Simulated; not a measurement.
# CH₂BrSi+: an energy map over bond length Si1–H4 and angle H4–Si1–C2

Aim: map the energy of CH₂BrSi, SMILES [SiH+]=CBr, charge +1 over two coordinates, and find its wells, ridges and stiffness.

Computed with an electronic-structure code. Level: RKS B3LYP-D4/def2-TZVP.

## (1) The system as given

SMILES `[SiH+]=CBr`, 5 atoms, charge 1, spin multiplicity 1.

Atoms are counted from 1 here; the program's logs count them from 0.

Bond lengths: Si1–C2 1.844 Å, Si1–H4 1.532 Å, C2–Br3 1.823 Å, C2–H5 1.114 Å. Angles: C2–Si1–H4 95.6°, Si1–C2–Br3 120.2°, Si1–C2–H5 124.6°, Br3–C2–H5 113.6°.

Geometry (Å):

```
Si   -0.6728    1.1954   -0.3393
C     0.2748   -0.1962    0.4136
Br    1.8899   -0.6847   -0.2761
H    -1.5638    0.3128   -1.2183
H     0.0720   -0.6273    1.4201
```

This geometry comes from a loose relaxation at PBE in a small basis, which is not shown.

## (2) The minimum at this level

input.yaml

```yaml
crystal:
  periodic: [false, false, false]
  atoms:
    - { symbol: Si, position_ang: [-0.672811, 1.195421, -0.339292] }
    - { symbol: C, position_ang: [0.274781, -0.196249, 0.413613] }
    - { symbol: Br, position_ang: [1.88986, -0.684683, -0.276081] }
    - { symbol: H, position_ang: [-1.56384, 0.312806, -1.218341] }
    - { symbol: H, position_ang: [0.072011, -0.627305, 1.4201] }
total_charge: 1
basis:
  gaussian: { orbitals: def2-TZVP }
hamiltonian:
  xc: { name: B3LYP }
  dispersion: d4
output:
  forces: true
relax:
  f_tol: 0.003
  max_steps: 120
```

Started as:

```console
dft run input.yaml --threads 1 --pin off --max-ram 2560MiB --backend cpu --events-out ev --progress --plain --runs-dir out
```

The program printed (excerpt; [...] marks lines left out):

```text
Warning: RAYON_NUM_THREADS=1 ignored (pool sized by the plan → 1); use --threads N
[...]
Functional definition: B3LYP
[...]
942 factors; their error is unknown
[...]
mean field -78984.44301078 eV, -2902.6247430677 hartree, gradient 6.5e-5 eV, S^2 0.000000; 0 other end points of the search recorded, 0 dependent functions left out
[...]
reference -78984.44323700 eV, -2902.6247513812 hartree; 28, 28 occupied and 100, 100 virtual orbitals, 942 factors
relax step   1: F+E_penalty+E_count = -78984.62117032 eV  Δ(F+E_penalty+E_count) = +0.000e0 eV  max|allowed force component| = 6.246e-1 eV/Å  Δτ_max = 0.0000 Å  (30 SCF iters, accepted)
[...]
relax step   3: F+E_penalty+E_count = -78984.63800538 eV  Δ(F+E_penalty+E_count) = -5.185e-3 eV  max|allowed force component| = 3.030e-2 eV/Å  Δτ_max = 0.0309 Å  (34 SCF iters, accepted)
[...]
relax step   5: F+E_penalty+E_count = -78984.63823515 eV  Δ(F+E_penalty+E_count) = -1.182e-4 eV  max|allowed force component| = 3.925e-2 eV/Å  Δτ_max = 0.0057 Å  (35 SCF iters, accepted)
[...]
relax step   7: F+E_penalty+E_count = -78984.63839835 eV  Δ(F+E_penalty+E_count) = -5.239e-5 eV  max|allowed force component| = 1.856e-2 eV/Å  Δτ_max = 0.0045 Å  (35 SCF iters, accepted)
[...]
relax step   9: F+E_penalty+E_count = -78984.63843816 eV  Δ(F+E_penalty+E_count) = -1.136e-5 eV  max|allowed force component| = 5.568e-3 eV/Å  Δτ_max = 0.0026 Å  (36 SCF iters, accepted)
[...]
relax step  10: F+E_penalty+E_count = -78984.63843776 eV  Δ(F+E_penalty+E_count) = +4.034e-7 eV  max|allowed force component| = 5.651e-3 eV/Å  Δτ_max = 0.0009 Å  (35 SCF iters, rejected (line search))
[...]
relax step  11: F+E_penalty+E_count = -78984.63843999 eV  Δ(F+E_penalty+E_count) = -1.828e-6 eV  max|allowed force component| = 2.866e-3 eV/Å  Δτ_max = 0.0004 Å  (35 SCF iters, accepted)
942 factors; their error is unknown
[...]
mean field -78984.45934080 eV, -2902.6253431850 hartree, gradient 6.3e-6 eV, S^2 0.000000; 1 other end points of the search recorded, 0 dependent functions left out
[...]
reference -78984.45956593 eV, -2902.6253514585 hartree; 28, 28 occupied and 100, 100 virtual orbitals, 942 factors
Total energy: -78984.63866512 eV, -2902.6319332323 hartree
Atom 0 at    -0.669826     1.223435    -0.340160 Å, force    -0.001942     0.000139    -0.001032 eV/Å
Atom 1 at     0.266211    -0.173804     0.402168 Å, force     0.002706    -0.002866    -0.000193 eV/Å
Atom 2 at     1.872109    -0.687805    -0.275597 Å, force    -0.001332     0.000428     0.001318 eV/Å
Atom 3 at    -1.511123     0.268161    -1.154903 Å, force     0.000637     0.001131     0.001170 eV/Å
Atom 4 at     0.042630    -0.629998     1.368491 Å, force    -0.000070     0.001168    -0.001264 eV/Å
Dipole moment:    -0.843277     0.416034     0.138592 e Å
```

It took 60 s on 1 thread of Arm Neoverse V2, shared host; peak memory 0.25 GiB.

Along the way:

```csv
step,energy from step 1 (eV),largest force component (eV/Å)
1,0.0000,0.6246
2,-0.0117,0.2632
3,-0.0168,0.0303
4,-0.0169,0.0349
5,-0.0171,0.0392
6,-0.0172,0.0315
7,-0.0172,0.0186
8,-0.0173,0.0098
9,-0.0173,0.0056
10,-0.0173,0.0057
11,-0.0173,0.0029
```

Close pairs (by a distance rule), those that changed most:

```csv
bond,before (Å),after (Å),change (Å)
C2–H5,1.114,1.092,-0.022
Si1–H4,1.532,1.511,-0.020
Si1–C2,1.844,1.838,-0.006
C2–Br3,1.823,1.817,-0.006
```

## (3) The grid

The axes are (1) bond length Si1–H4: 15 values from 1.330 to 1.889 Å; (2) angle H4–Si1–C2: 15 values from 66.2 to 116.2 °.

Nothing else is relaxed (all other coordinates rigid). Energies count from the relaxed molecule at the same level.

Of the runs on the grid, 3 are shown in the steps below; the others differ only in the two coordinates.

## (4) Grid point bond length Si1–H4 = 1.650 Å, angle H4–Si1–C2 = 87.6°

input.yaml

```yaml
crystal:
  periodic: [false, false, false]
  atoms:
    - { symbol: Si, position_ang: [-0.669826, 1.223435, -0.34016] }
    - { symbol: C, position_ang: [0.266211, -0.173804, 0.402168] }
    - { symbol: Br, position_ang: [1.872109, -0.687805, -0.275597] }
    - { symbol: H, position_ang: [-1.535132, 0.102732, -1.187374] }
    - { symbol: H, position_ang: [0.04263, -0.629998, 1.368491] }
total_charge: 1
basis:
  gaussian: { orbitals: def2-TZVP }
hamiltonian:
  xc: { name: B3LYP }
  dispersion: d4
output:
  forces: true
```

Started as:

```console
dft run input.yaml --threads 1 --pin off --max-ram 2560MiB --backend cpu --events-out ev --progress --plain --runs-dir out
```

The program printed (excerpt; [...] marks lines left out):

```text
Warning: RAYON_NUM_THREADS=1 ignored (pool sized by the plan → 1); use --threads N
[...]
[... 1 set-up line as earlier in the session ...]
[...]
942 factors; their error is unknown
[...]
mean field -78984.34588024 eV, -2902.6211735865 hartree, gradient 6.5e-5 eV, S^2 0.000000; 0 other end points of the search recorded, 0 dependent functions left out
[...]
reference -78984.34610620 eV, -2902.6211818901 hartree; 28, 28 occupied and 100, 100 virtual orbitals, 942 factors
Total energy: -78984.52554306 eV, -2902.6277760732 hartree
Atom 0 at    -0.669826     1.223435    -0.340160 Å, force    -0.823517    -0.909498    -0.814949 eV/Å
Atom 1 at     0.266211    -0.173804     0.402168 Å, force     0.051050     0.000966     0.049503 eV/Å
Atom 2 at     1.872109    -0.687805    -0.275597 Å, force     0.003183    -0.017748    -0.011465 eV/Å
Atom 3 at    -1.535132     0.102732    -1.187374 Å, force     0.798586     0.972138     0.798121 eV/Å
Atom 4 at     0.042630    -0.629998     1.368491 Å, force    -0.029301    -0.045858    -0.021211 eV/Å
Dipole moment:    -0.832122     0.414148     0.150655 e Å
```

Run time: 4.5 s. Hardware: 1 thread of Arm Neoverse V2, shared host; peak memory 0.24 GiB.

That is 0.113 eV from the zero.

## (5) Point bond length Si1–H4 = 1.530 Å, angle H4–Si1–C2 = 91.2°

input.yaml, as its differences from that of step 4:

```diff
@@ -6,3 +6,3 @@
     - { symbol: Br, position_ang: [1.872109, -0.687805, -0.275597] }
-    - { symbol: H, position_ang: [-1.535132, 0.102732, -1.187374] }
+    - { symbol: H, position_ang: [-1.521688, 0.256636, -1.165103] }
     - { symbol: H, position_ang: [0.04263, -0.629998, 1.368491] }
```

Started as:

```console
dft run input.yaml --threads 1 --pin off --max-ram 2560MiB --backend cpu --events-out ev --progress --plain --runs-dir out
```

The program printed (excerpt; [...] marks lines left out):

```text
Warning: RAYON_NUM_THREADS=1 ignored (pool sized by the plan → 1); use --threads N
[...]
[... 1 set-up line as earlier in the session ...]
[...]
942 factors; their error is unknown
[...]
mean field -78984.45677784 eV, -2902.6252489980 hartree, gradient 6.0e-5 eV, S^2 0.000000; 0 other end points of the search recorded, 0 dependent functions left out
[...]
reference -78984.45700315 eV, -2902.6252572781 hartree; 28, 28 occupied and 100, 100 virtual orbitals, 942 factors
Total energy: -78984.63602155 eV, -2902.6318360828 hartree
Atom 0 at    -0.669826     1.223435    -0.340160 Å, force    -0.156056    -0.153441    -0.149932 eV/Å
Atom 1 at     0.266211    -0.173804     0.402168 Å, force    -0.003311    -0.014135    -0.006456 eV/Å
Atom 2 at     1.872109    -0.687805    -0.275597 Å, force    -0.000622     0.001358     0.001457 eV/Å
Atom 3 at    -1.521688     0.256636    -1.165103 Å, force     0.160609     0.164260     0.156039 eV/Å
Atom 4 at     0.042630    -0.629998     1.368491 Å, force    -0.000621     0.001958    -0.001108 eV/Å
Dipole moment:    -0.842574     0.415708     0.139035 e Å
```

Wall time 4.9 s (1 thread of Arm Neoverse V2, shared host); peak memory 0.24 GiB.

That is 0.0026 eV from the zero.

## (6) Grid point bond length Si1–H4 = 1.650 Å, angle H4–Si1–C2 = 66.2°

input.yaml, as its differences from that of step 5:

```diff
@@ -6,3 +6,3 @@
     - { symbol: Br, position_ang: [1.872109, -0.687805, -0.275597] }
-    - { symbol: H, position_ang: [-1.521688, 0.256636, -1.165103] }
+    - { symbol: H, position_ang: [-1.155425, -0.260853, -0.872685] }
     - { symbol: H, position_ang: [0.04263, -0.629998, 1.368491] }
```

Started as:

```console
dft run input.yaml --threads 1 --pin off --max-ram 2560MiB --backend cpu --events-out ev --progress --plain --runs-dir out
```

The program printed (excerpt; [...] marks lines left out):

```text
Warning: RAYON_NUM_THREADS=1 ignored (pool sized by the plan → 1); use --threads N
[...]
[... 1 set-up line as earlier in the session ...]
[...]
942 factors; their error is unknown
[...]
mean field -78984.36606713 eV, -2902.6219154407 hartree, gradient 1.9e-5 eV, S^2 0.000000; 0 other end points of the search recorded, 0 dependent functions left out
[...]
reference -78984.36628907 eV, -2902.6219235969 hartree; 28, 28 occupied and 100, 100 virtual orbitals, 942 factors
Total energy: -78984.54972572 eV, -2902.6286647696 hartree
Atom 0 at    -0.669826     1.223435    -0.340160 Å, force    -0.209697    -0.789418    -0.309947 eV/Å
Atom 1 at     0.266211    -0.173804     0.402168 Å, force    -0.051790     0.755613     0.305603 eV/Å
Atom 2 at     1.872109    -0.687805    -0.275597 Å, force     0.278155    -0.217573    -0.232483 eV/Å
Atom 3 at    -1.155425    -0.260853    -0.872685 Å, force     0.262158     0.554990     0.417623 eV/Å
Atom 4 at     0.042630    -0.629998     1.368491 Å, force    -0.278825    -0.303612    -0.180795 eV/Å
Dipole moment:    -0.887561     0.474630     0.180203 e Å
```

It took 5 s on 1 thread of Arm Neoverse V2, shared host; peak memory 0.24 GiB.

On the map this point reads 0.089 eV.

## (7) All points together

225 points were computed. Energies in eV, from the relaxed molecule at the same level:

| angle H4–Si1–C2 (°) ↓, bond length Si1–H4 (Å) → | 1.330 | 1.370 | 1.410 | 1.450 | 1.490 | 1.530 | 1.570 | 1.610 | 1.650 | 1.689 | 1.729 | 1.769 | 1.809 | 1.849 | 1.889 |
| --- | --- | --- | --- | --- | --- | --- | --- | --- | --- | --- | --- | --- | --- | --- | --- |
| 116.2 | 0.441 | 0.307 | 0.219 | 0.170 | 0.153 | 0.164 | 0.197 | 0.248 | 0.314 | 0.391 | 0.478 | 0.572 | 0.671 | 0.773 | 0.879 |
| 112.6 | 0.404 | 0.269 | 0.180 | 0.131 | 0.113 | 0.123 | 0.155 | 0.205 | 0.271 | 0.346 | 0.433 | 0.527 | 0.625 | 0.726 | 0.832 |
| 109.0 | 0.374 | 0.238 | 0.148 | 0.097 | 0.079 | 0.087 | 0.118 | 0.168 | 0.232 | 0.307 | 0.393 | 0.486 | 0.583 | 0.684 | 0.788 |
| 105.5 | 0.352 | 0.214 | 0.123 | 0.071 | 0.051 | 0.058 | 0.088 | 0.136 | 0.200 | 0.273 | 0.358 | 0.450 | 0.546 | 0.646 | 0.750 |
| 101.9 | 0.336 | 0.197 | 0.104 | 0.050 | 0.029 | 0.035 | 0.063 | 0.110 | 0.172 | 0.244 | 0.328 | 0.418 | 0.513 | 0.612 | 0.715 |
| 98.3 | 0.329 | 0.188 | 0.093 | 0.037 | 0.014 | 0.018 | 0.044 | 0.089 | 0.149 | 0.220 | 0.302 | 0.391 | 0.485 | 0.582 | 0.684 |
| 94.8 | 0.329 | 0.186 | 0.089 | 0.031 | 0.005 | 0.007 | 0.031 | 0.074 | 0.133 | 0.202 | 0.282 | 0.369 | 0.461 | 0.556 | 0.656 |
| 91.2 | 0.338 | 0.192 | 0.093 | 0.032 | 0.004 | 0.003 | 0.024 | 0.065 | 0.121 | 0.187 | 0.265 | 0.350 | 0.439 | 0.533 | 0.631 |
| 87.6 | 0.356 | 0.206 | 0.104 | 0.040 | 0.008 | 0.004 | 0.023 | 0.060 | 0.113 | 0.177 | 0.252 | 0.334 | 0.421 | 0.512 | 0.607 |
| 84.0 | 0.381 | 0.229 | 0.122 | 0.054 | 0.019 | 0.011 | 0.026 | 0.060 | 0.109 | 0.170 | 0.241 | 0.320 | 0.404 | 0.492 | 0.585 |
| 80.5 | 0.414 | 0.257 | 0.146 | 0.074 | 0.035 | 0.023 | 0.034 | 0.063 | 0.109 | 0.165 | 0.233 | 0.308 | 0.388 | 0.473 | 0.563 |
| 76.9 | 0.455 | 0.293 | 0.177 | 0.100 | 0.055 | 0.038 | 0.044 | 0.068 | 0.109 | 0.160 | 0.224 | 0.295 | 0.371 | 0.452 | 0.538 |
| 73.3 | 0.502 | 0.334 | 0.212 | 0.128 | 0.077 | 0.054 | 0.054 | 0.073 | 0.108 | 0.154 | 0.212 | 0.278 | 0.349 | 0.426 | 0.508 |
| 69.8 | 0.551 | 0.376 | 0.247 | 0.156 | 0.099 | 0.068 | 0.061 | 0.074 | 0.102 | 0.143 | 0.195 | 0.256 | 0.322 | 0.394 | 0.471 |
| 66.2 | 0.603 | 0.419 | 0.281 | 0.182 | 0.116 | 0.078 | 0.063 | 0.068 | 0.089 | 0.123 | 0.168 | 0.223 | 0.283 | 0.349 | 0.422 |

The largest force on an atom (eV/Å) at each point:

```tsv
angle H4–Si1–C2 (°) ↓, bond length Si1–H4 (Å) →	1.330	1.370	1.410	1.450	1.490	1.530	1.570	1.610	1.650	1.689	1.729	1.769	1.809	1.849	1.889
116.2	4.86	3.60	2.54	1.65	1.15	1.14	1.16	1.55	1.87	2.13	2.32	2.46	2.54	2.63	2.72
112.6	4.73	3.47	2.41	1.52	0.99	0.99	1.12	1.52	1.84	2.10	2.30	2.43	2.52	2.61	2.71
109.0	4.60	3.34	2.29	1.41	0.84	0.83	1.08	1.48	1.81	2.07	2.27	2.41	2.50	2.59	2.69
105.5	4.49	3.24	2.18	1.30	0.68	0.68	1.03	1.44	1.78	2.04	2.24	2.38	2.47	2.57	2.67
101.9	4.39	3.14	2.09	1.21	0.51	0.52	0.98	1.39	1.73	2.00	2.20	2.34	2.44	2.54	2.64
98.3	4.30	3.05	2.01	1.14	0.41	0.42	0.92	1.34	1.68	1.95	2.16	2.30	2.40	2.50	2.60
94.8	4.23	2.99	1.95	1.08	0.36	0.35	0.86	1.29	1.63	1.90	2.11	2.25	2.35	2.46	2.56
91.2	4.30	3.04	1.98	1.09	0.34	0.28	0.79	1.22	1.57	1.84	2.05	2.19	2.29	2.40	2.52
87.6	4.38	3.12	2.06	1.17	0.43	0.27	0.76	1.15	1.49	1.76	1.98	2.12	2.23	2.34	2.46
84.0	4.48	3.22	2.16	1.28	0.54	0.33	0.73	1.13	1.44	1.69	1.89	2.04	2.15	2.27	2.39
80.5	4.59	3.34	2.28	1.39	0.65	0.49	0.68	1.07	1.39	1.63	1.81	1.95	2.07	2.19	2.32
76.9	4.73	3.48	2.42	1.53	0.79	0.65	0.60	0.99	1.30	1.54	1.72	1.85	1.97	2.10	2.23
73.3	4.89	3.63	2.58	1.69	0.94	0.79	0.72	0.88	1.19	1.43	1.61	1.73	1.86	2.00	2.14
69.8	5.06	3.81	2.75	1.86	1.10	0.92	0.85	0.77	1.05	1.28	1.46	1.61	1.75	1.89	2.05
66.2	5.27	4.02	2.95	2.06	1.30	1.05	0.97	0.89	0.87	1.11	1.30	1.49	1.63	1.79	1.96
```

## (8) What came out

```
                       quantity                                                                                                                                                     value
                   lowest point                                                                                          bond length Si1–H4 = 1.530 Å, angle H4–Si1–C2 = 91.2°, 0.0026 eV
         highest computed point                                                                         bond length Si1–H4 = 1.889 Å, angle H4–Si1–C2 = 116.2°, 0.876 eV above the lowest
largest force on an atom (eV/Å)  0.27 at bond length Si1–H4 = 1.530 Å, angle H4–Si1–C2 = 87.6° to 5.27 at bond length Si1–H4 = 1.330 Å, angle H4–Si1–C2 = 66.2°; 0.28 at the lowest point
        time for the whole task                                                                                                                           19 min on 1 thread, shared host
```

The lowest computed point is at bond length Si1–H4 = 1.530 Å, angle H4–Si1–C2 = 91.2°, 0.0026 eV from the relaxed molecule at the same level. The grid is coarse, so the lowest point of the scanned range may lie between grid points; coordinates that were held can hide deeper minima. No other kind of well shows on this grid. The highest computed point, bond length Si1–H4 = 1.889 Å, angle H4–Si1–C2 = 116.2°, lies 0.876 eV above the lowest. Round the minimum the valley is somewhat tilted: raising bond length Si1–H4 shifts the best value of angle H4–Si1–C2 downwards (coupling k₁₂/√(k₁₁k₂₂) about 0.2).
